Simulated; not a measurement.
# Be2Si: the cost of one run

Computed with an electronic-structure code (DFT PBE, scalar-relativistic, plane waves, PAW, unless a step's input says otherwise).

## Step 1: Starting point

Symmetry: Fm-3m, No. 225, cubic system. The conventional cell has a = 5.280 Å, b = 5.280 Å, c = 5.280 Å, α = 90.00°, β = 90.00°, γ = 90.00°. Around Be (site symmetry -43m) lie 4 Si at 2.29 Å. Si (site symmetry m-3m) has 8 Be at 2.29 Å as nearest neighbours.

Structure file:

```xyz
3
Lattice="0.0000 2.6400 2.6400 2.6400 0.0000 2.6400 2.6400 2.6400 0.0000" Properties=species:S:1:pos:R:3 pbc="T T T"
Be    3.9600    3.9600    3.9600
Be    1.3200    1.3200    1.3200
Si    0.0000    0.0000    0.0000
```

The structure comes from the Materials Project (structure only).

## Step 2: Another functional, on a distorted cell: PBEsol

What differs from the listed cell: strain xx, yy, zz, yz, xz, xy = +3.2, +3.2, +3.2, +0.0, +0.0, +0.0 %.

input.yaml reads:

```yaml
crystal:
  lattice:
    - [0.0, 2.7251928, 2.7251928]
    - [2.7251928, 0.0, 2.7251928]
    - [2.7251928, 2.7251928, 0.0]
  atoms:
    - { symbol: Be, position: [0.75, 0.75, 0.75] }
    - { symbol: Be, position: [0.25, 0.25, 0.25] }
    - { symbol: Si, position: [0.0, 0.0, 0.0] }
basis:
  ecutwfc: 420
kpoints:
  mp_grid: { grid: [14, 14, 14] }
hamiltonian:
  xc: pbesol
scf:
  occupations: { method: gaussian, width: 0.1 }
output:
  forces: true
  stress: true
  eigenvalues: true
```

The run is started by

```sh
$ dft run input.yaml --threads 1 --pin off --max-ram 1331MiB --backend cpu --events-out ev --progress --plain --runs-dir out
```

What time and memory should one allow on 1 thread of an x86-64 CPU, shared host?

About 4.9 s, with a peak of 0.35 GiB.
